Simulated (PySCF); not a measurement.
# MnF₃−: ligand-field states, part 2 of 2

PySCF 2.14.0. Atoms count from 0. The steps go on from the part before.

## 5. Ligand-field states: state-averaged CASSCF (pyramidal angle at 105°) in water

What the job is given:

```
{"job": {"kind": "lf", "basis": {"metal": "x2c-TZVPall", "ligand": "x2c-SVPall"}, "nevpt": true, "solvent": "water", "reuse": true}, "charge": -1, "metal": "Mn", "open_shell": "d5"}
Mn     0.000000     0.000000     0.000000
F      1.883555     0.000000    -0.504697
F     -0.941778     1.631207    -0.504697
F     -0.941778    -1.631207    -0.504697
```

With the program's defaults for keys left out, this is: state-averaged CASSCF of the metal d shell, SC-NEVPT2 on the averaged canonical orbitals, state-interaction spin-orbit coupling.

The program printed:

```text
basis functions 90, electrons 53, active (5e, 5o)
start from the orbitals of the previous structure
stage 1: DIIS on the effective Fock matrix, level shift 0.30
cycle   1  E = -1455.6018174093  dE = -1.456e+03  max|g| = 6.436e-01
cycle   2  E = -1455.7530018332  dE = -1.512e-01  max|g| = 1.459e-01
cycle   3  E = -1455.7664381242  dE = -1.344e-02  max|g| = 4.265e-02
cycle   4  E = -1455.7681366509  dE = -1.699e-03  max|g| = 2.285e-02
cycle   5  E = -1455.7690268972  dE = -8.902e-04  max|g| = 1.312e-02
cycle   6  E = -1455.7692135457  dE = -1.866e-04  max|g| = 7.104e-03
cycle   7  E = -1455.7692632496  dE = -4.970e-05  max|g| = 3.705e-03
cycle   8  E = -1455.7692772021  dE = -1.395e-05  max|g| = 1.711e-03
cycle   9  E = -1455.7692812362  dE = -4.034e-06  max|g| = 1.124e-03
cycle  10  E = -1455.7692821721  dE = -9.359e-07  max|g| = 7.365e-04
cycle  11  E = -1455.7692825934  dE = -4.213e-07  max|g| = 4.358e-04
cycle  12  E = -1455.7692827105  dE = -1.171e-07  max|g| = 2.425e-04
cycle  13  E = -1455.7692827439  dE = -3.338e-08  max|g| = 1.350e-04
cycle  14  E = -1455.7692827523  dE = -8.393e-09  max|g| = 7.238e-05
cycle  15  E = -1455.7692827544  dE = -2.132e-09  max|g| = 3.934e-05
cycle  16  E = -1455.7692827551  dE = -6.964e-10  max|g| = 2.070e-05
cycle  17  E = -1455.7692827555  dE = -3.170e-10  max|g| = 1.137e-05
cycle  18  E = -1455.7692827556  dE = -1.298e-10  max|g| = 5.763e-06
converged average energy = -1455.7692827556

 mult deg   label        CASSCF/cm-1   NEVPT2/cm-1
   6   1   6A1                 0.0           0.0
   4   2   4E              28021.6       24127.0
   4   1   4A2             27842.1       24317.0
   4   1   4A1             28449.4       25195.1
   4   2   4E              29393.1       26202.9
   4   2   4E              30093.8       27370.2
   4   1   4A1             30075.4       27381.9
   4   2   4E              32725.2       28170.4
   4   2   4E              35888.6       30931.5
   4   1   4A2             36028.5       31883.9
   4   1   4A1             36914.1       32499.1
   4   2   4E              39646.7       35515.8
   2   1   2A1             40422.5       35970.5
   2   2   2E              41051.0       36817.0
   2   1   2A2             41416.9       37678.2
   2   2   2E              41640.7       38038.3
   2   2   2E              42057.4       38492.1
   2   1   2A2             42142.7       38626.8
   2   2   2E              42293.3       38908.2
   2   1   2A1             42425.2       39097.6
   2   1   2A1             42511.8       39202.1
   2   1   2A1             45825.0       39670.0
   2   2   2E              45856.5       39873.6
   2   2   2E              47227.3       41095.9
   2   1   2A2             48181.0       41798.9
   2   1   2A2             48460.4       42396.2
   2   2   2E              49369.3       43260.9
   2   1   2A1             49637.4       43456.7
   2   2   2E              49770.4       43741.7
   2   1   2A2             49835.7       44154.7
   2   2   2E              50233.1       44173.0
   2   2   2E              50787.0       44832.9
   4   1   4A2             50960.7       44866.6
   2   1   2A1             51467.5       45574.9
   2   2   2E              51758.6       46172.2
   2   1   2A2             51993.1       46375.4
   2   1   2A1             53099.5       46564.7
   4   2   4E              52371.4       46871.9
   4   1   4A2             52582.9       47142.1
   4   1   4A1             52933.8       47596.1
   2   2   2E              54589.1       48745.4
   2   2   2E              53911.8       48876.6
   4   2   4E              53802.6       48960.2
   2   2   2E              56214.3       50312.1
   2   1   2A1             57566.2       52273.6
   2   1   2A2             57887.0       52541.5
   2   2   2E              58197.8       53057.5
   2   1   2A1             60623.3       53166.3
   2   2   2E              59945.7       53598.2
   2   2   2E              60572.6       54118.1
   2   1   2A2             61345.0       55170.6
   2   1   2A1             62227.9       55500.2
   2   1   2A2             61548.4       55933.3
   2   2   2E              73195.6       64278.6
   2   2   2E              73591.2       64972.8
   2   1   2A1             77151.4       69515.0
   2   2   2E              79316.9       69606.0
   2   1   2A1             79417.9       69840.8
   2   2   2E              79862.3       70591.7
   2   1   2A2             80258.8       71104.9

spin-orbit levels / cm-1
      0.00  x2  6A1 1.00
      0.04  x2  6A1 1.00
      0.07  x2  6A1 1.00
  24058.63  x2  4E 0.99
  24091.82  x2  4E 0.96 4A2 0.03
  24123.69  x2  4E 0.92 4A2 0.08
  24157.16  x2  4E 0.96 4A2 0.03
  24313.94  x2  4A2 0.96 4E 0.04
  24331.52  x2  4A2 0.89 4E 0.11
  25196.36  x2  4A1 0.99
  25199.52  x2  4A1 0.99
  26116.06  x2  4E 0.99
  26175.55  x2  4E 1.00
  26229.83  x2  4E 1.00
  26279.19  x2  4E 0.99
  27363.73  x2  4E 0.91 4A1 0.08
  27365.59  x2  4E 0.92 4A1 0.08
  27368.68  x2  4E 0.87 4A1 0.13
  27371.84  x2  4E 0.98
  27381.04  x2  4A1 0.82 4E 0.18
  27385.61  x2  4A1 0.87 4E 0.13
  27933.73  x2  4E 0.99
  28068.95  x2  4E 0.99
  28221.18  x2  4E 0.98
  28394.75  x2  4E 0.98
  30874.24  x2  4E 0.99
  30928.28  x2  4E 0.98
  30978.73  x2  4E 0.98
  31020.29  x2  4E 0.99
  31739.98  x2  4A2 0.84 4A1 0.16
```

It took 3.6 s on 1 thread of Arm Neoverse V2, shared host; peak memory 0.25 GiB.

From this job:

| quantity | value |
| --- | --- |
| spin-orbit constant ζ | 306 cm⁻¹ |

Powder susceptibility:

| T (K) | χT (cm³ K/mol) | μ(eff) |
| --- | --- | --- |
| 2 | 4.386 | 5.92 |
| 20 | 4.386 | 5.92 |
| 100 | 4.386 | 5.92 |
| 300 | 4.386 | 5.92 |

## 6. Ligand-field states: state-averaged CASSCF (pyramidal angle at 110°) in water

What the job is given:

```
{"job": {"kind": "lf", "basis": {"metal": "x2c-TZVPall", "ligand": "x2c-SVPall"}, "nevpt": true, "solvent": "water", "reuse": true}, "charge": -1, "metal": "Mn", "open_shell": "d5"}
Mn     0.000000     0.000000     0.000000
F      1.832401     0.000000    -0.666939
F     -0.916200     1.586905    -0.666939
F     -0.916200    -1.586905    -0.666939
```

With the program's defaults for keys left out, this is: state-averaged CASSCF of the metal d shell, SC-NEVPT2 on the averaged canonical orbitals, state-interaction spin-orbit coupling.

The program printed:

```text
basis functions 90, electrons 53, active (5e, 5o)
start from the orbitals of the previous structure
stage 1: DIIS on the effective Fock matrix, level shift 0.30
cycle   1  E = -1455.5963956955  dE = -1.456e+03  max|g| = 6.237e-01
cycle   2  E = -1455.7486796370  dE = -1.523e-01  max|g| = 1.432e-01
cycle   3  E = -1455.7622077090  dE = -1.353e-02  max|g| = 4.195e-02
cycle   4  E = -1455.7639182094  dE = -1.711e-03  max|g| = 2.158e-02
cycle   5  E = -1455.7648164407  dE = -8.982e-04  max|g| = 1.239e-02
cycle   6  E = -1455.7650068853  dE = -1.904e-04  max|g| = 6.780e-03
cycle   7  E = -1455.7650575131  dE = -5.063e-05  max|g| = 3.529e-03
cycle   8  E = -1455.7650719621  dE = -1.445e-05  max|g| = 1.582e-03
cycle   9  E = -1455.7650762249  dE = -4.263e-06  max|g| = 1.038e-03
cycle  10  E = -1455.7650772120  dE = -9.871e-07  max|g| = 7.061e-04
cycle  11  E = -1455.7650776571  dE = -4.451e-07  max|g| = 4.190e-04
cycle  12  E = -1455.7650777853  dE = -1.283e-07  max|g| = 2.338e-04
cycle  13  E = -1455.7650778233  dE = -3.798e-08  max|g| = 1.286e-04
cycle  14  E = -1455.7650778325  dE = -9.179e-09  max|g| = 7.053e-05
cycle  15  E = -1455.7650778351  dE = -2.572e-09  max|g| = 3.882e-05
cycle  16  E = -1455.7650778360  dE = -9.040e-10  max|g| = 2.104e-05
cycle  17  E = -1455.7650778364  dE = -4.388e-10  max|g| = 1.178e-05
cycle  18  E = -1455.7650778366  dE = -1.910e-10  max|g| = 6.553e-06
converged average energy = -1455.7650778366

 mult deg   label        CASSCF/cm-1   NEVPT2/cm-1
   6   1   6A1                 0.0           0.0
   4   2   4E              27974.5       24198.0
   4   1   4A2             27825.3       24285.4
   4   1   4A1             28896.0       25777.2
   4   2   4E              29505.2       26438.1
   4   2   4E              30086.3       27378.9
   4   1   4A1             30137.7       27472.3
   4   2   4E              33612.0       29141.1
   4   2   4E              36107.4       31182.1
   4   1   4A1             36806.9       32320.0
   4   1   4A2             36515.4       32548.0
   2   1   2A1             39945.5       35313.9
   4   2   4E              39433.4       35334.4
   2   2   2E              40689.9       36284.3
   2   1   2A2             41339.4       37561.6
   2   2   2E              41690.2       38080.2
   2   2   2E              41829.3       38214.6
   2   1   2A2             41845.8       38272.1
   2   1   2A1             42448.8       39118.2
   2   2   2E              42393.5       39129.8
   2   1   2A1             42675.5       39518.2
   2   1   2A1             45819.2       39920.0
   2   2   2E              46008.4       40260.1
   2   2   2E              47187.8       41032.3
   2   1   2A2             48602.5       42175.4
   2   1   2A2             49173.1       43543.0
   2   1   2A1             49785.5       43697.8
   2   2   2E              49810.1       43732.6
   2   2   2E              50012.9       44269.7
   4   1   4A2             50861.1       44788.5
   2   1   2A2             50523.8       44958.9
   2   2   2E              50991.4       45156.6
   2   2   2E              51595.9       45674.1
   4   1   4A2             51924.5       46291.6
   4   2   4E              51932.1       46317.4
   2   1   2A1             52256.3       46344.4
   2   2   2E              51878.2       46398.9
   2   1   2A2             52217.7       46726.3
   4   1   4A1             52543.2       47106.0
   2   1   2A1             54413.6       48283.0
   4   2   4E              53354.4       48322.5
   2   2   2E              54850.9       49098.7
   2   2   2E              54200.4       49216.5
   2   2   2E              56076.0       50285.7
   2   1   2A1             57543.4       52224.3
   2   1   2A2             57762.8       52483.0
   2   2   2E              57967.9       52803.9
   2   2   2E              59598.9       53261.3
   2   2   2E              60277.8       53789.5
   2   1   2A1             60123.5       53872.2
   2   1   2A1             62398.6       54235.5
   2   1   2A2             61066.6       54729.7
   2   1   2A2             60576.9       54787.9
   2   2   2E              72906.7       64130.6
   2   2   2E              73335.9       64462.9
   2   1   2A1             76109.8       68288.4
   2   2   2E              79471.4       69937.3
   2   1   2A1             79542.8       70084.1
   2   2   2E              79673.5       70256.5
   2   1   2A2             79960.7       70708.0

spin-orbit levels / cm-1
      0.00  x2  6A1 1.00
      0.03  x2  6A1 1.00
      0.04  x2  6A1 1.00
  24153.59  x2  4E 0.97
  24168.72  x2  4E 0.90 4A2 0.09
  24178.41  x2  4E 0.79 4A2 0.21
  24209.51  x2  4E 0.98
  24289.27  x2  4A2 0.90 4E 0.09
  24311.80  x2  4A2 0.74 4E 0.25
  25775.91  x2  4A1 1.00
  25776.89  x2  4A1 1.00
  26367.76  x2  4E 1.00
  26415.36  x2  4E 1.00
  26459.49  x2  4E 1.00
  26499.50  x2  4E 1.00
  27372.56  x2  4E 1.00
  27376.68  x2  4E 1.00
  27379.64  x2  4E 1.00
  27381.59  x2  4E 1.00
  27469.55  x2  4A1 1.00
  27473.74  x2  4A1 1.00
  28894.62  x2  4E 0.99
  29026.28  x2  4E 0.98
  29176.57  x2  4E 0.97
  29350.91  x2  4E 0.98
  31130.43  x2  4E 0.98
  31188.09  x2  4E 0.97
  31237.71  x2  4E 0.97
  31270.42  x2  4E 0.99
  32099.20  x2  4A1 0.66 4A2 0.33
```

It took 3.6 s on 1 thread of Arm Neoverse V2, shared host; peak memory 0.25 GiB.

Key values:

| quantity | value |
| --- | --- |
| spin-orbit constant ζ | 307 cm⁻¹ |

Powder susceptibility:

| T (K) | χT (cm³ K/mol) | μ(eff) |
| --- | --- | --- |
| 2 | 4.386 | 5.92 |
| 20 | 4.386 | 5.92 |
| 100 | 4.386 | 5.92 |
| 300 | 4.386 | 5.92 |

## 7. The runs side by side

From the NEVPT2 states (cm⁻¹; the spread is that of the fitted one-electron ligand-field levels):

| step | setting | ground state | next state | orbital spread | Racah B | ζ | μ(eff), 300 K |
| --- | --- | --- | --- | --- | --- | --- | --- |
| 2 | as given | 6A1' | 4E' at 24062 | 8565 | 910 | 304 | 5.92 |
| 3 | pyramidal angle at 95 | 6A1 | 4E at 24058 | 8413 | 910 | 304 | 5.92 |
| 4 | pyramidal angle at 100 | 6A1 | 4E at 24073 | 8002 | 908 | 305 | 5.92 |
| 5 | pyramidal angle at 105 | 6A1 | 4E at 24127 | 7394 | 905 | 306 | 5.92 |
| 6 | pyramidal angle at 110 | 6A1 | 4E at 24198 | 6669 | 900 | 307 | 5.92 |

## 8. Outcome

What follows sums up all 2 parts.

| quantity | value |
| --- | --- |
| spin-orbit constant ζ (step 2, state-averaged CASSCF in water) | 304 cm⁻¹ |
| ground multiplicity, μ(eff) at 300 K (step 2, 3 donors at 1.95 Å) | 6, 5.92 μB |
| ground multiplicity, μ(eff) at 300 K (step 3, 3 donors at 1.95 Å) | 6, 5.92 μB |
| ground multiplicity, μ(eff) at 300 K (step 4, 3 donors at 1.95 Å) | 6, 5.92 μB |
| ground multiplicity, μ(eff) at 300 K (step 5, 3 donors at 1.95 Å) | 6, 5.92 μB |
| ground multiplicity, μ(eff) at 300 K (step 6, 3 donors at 1.95 Å) | 6, 5.92 μB |

In words: In step 2, χT goes from 4.39 at 2 K to 4.39 cm³ K/mol at 300 K: nearly flat, so one level governs the whole range. The spread of the ligand-field levels runs from 6669 cm⁻¹ (pyramidal angle at 110) to 8565 cm⁻¹ (as given); μ(eff) at 300 K: 5.92 μB.
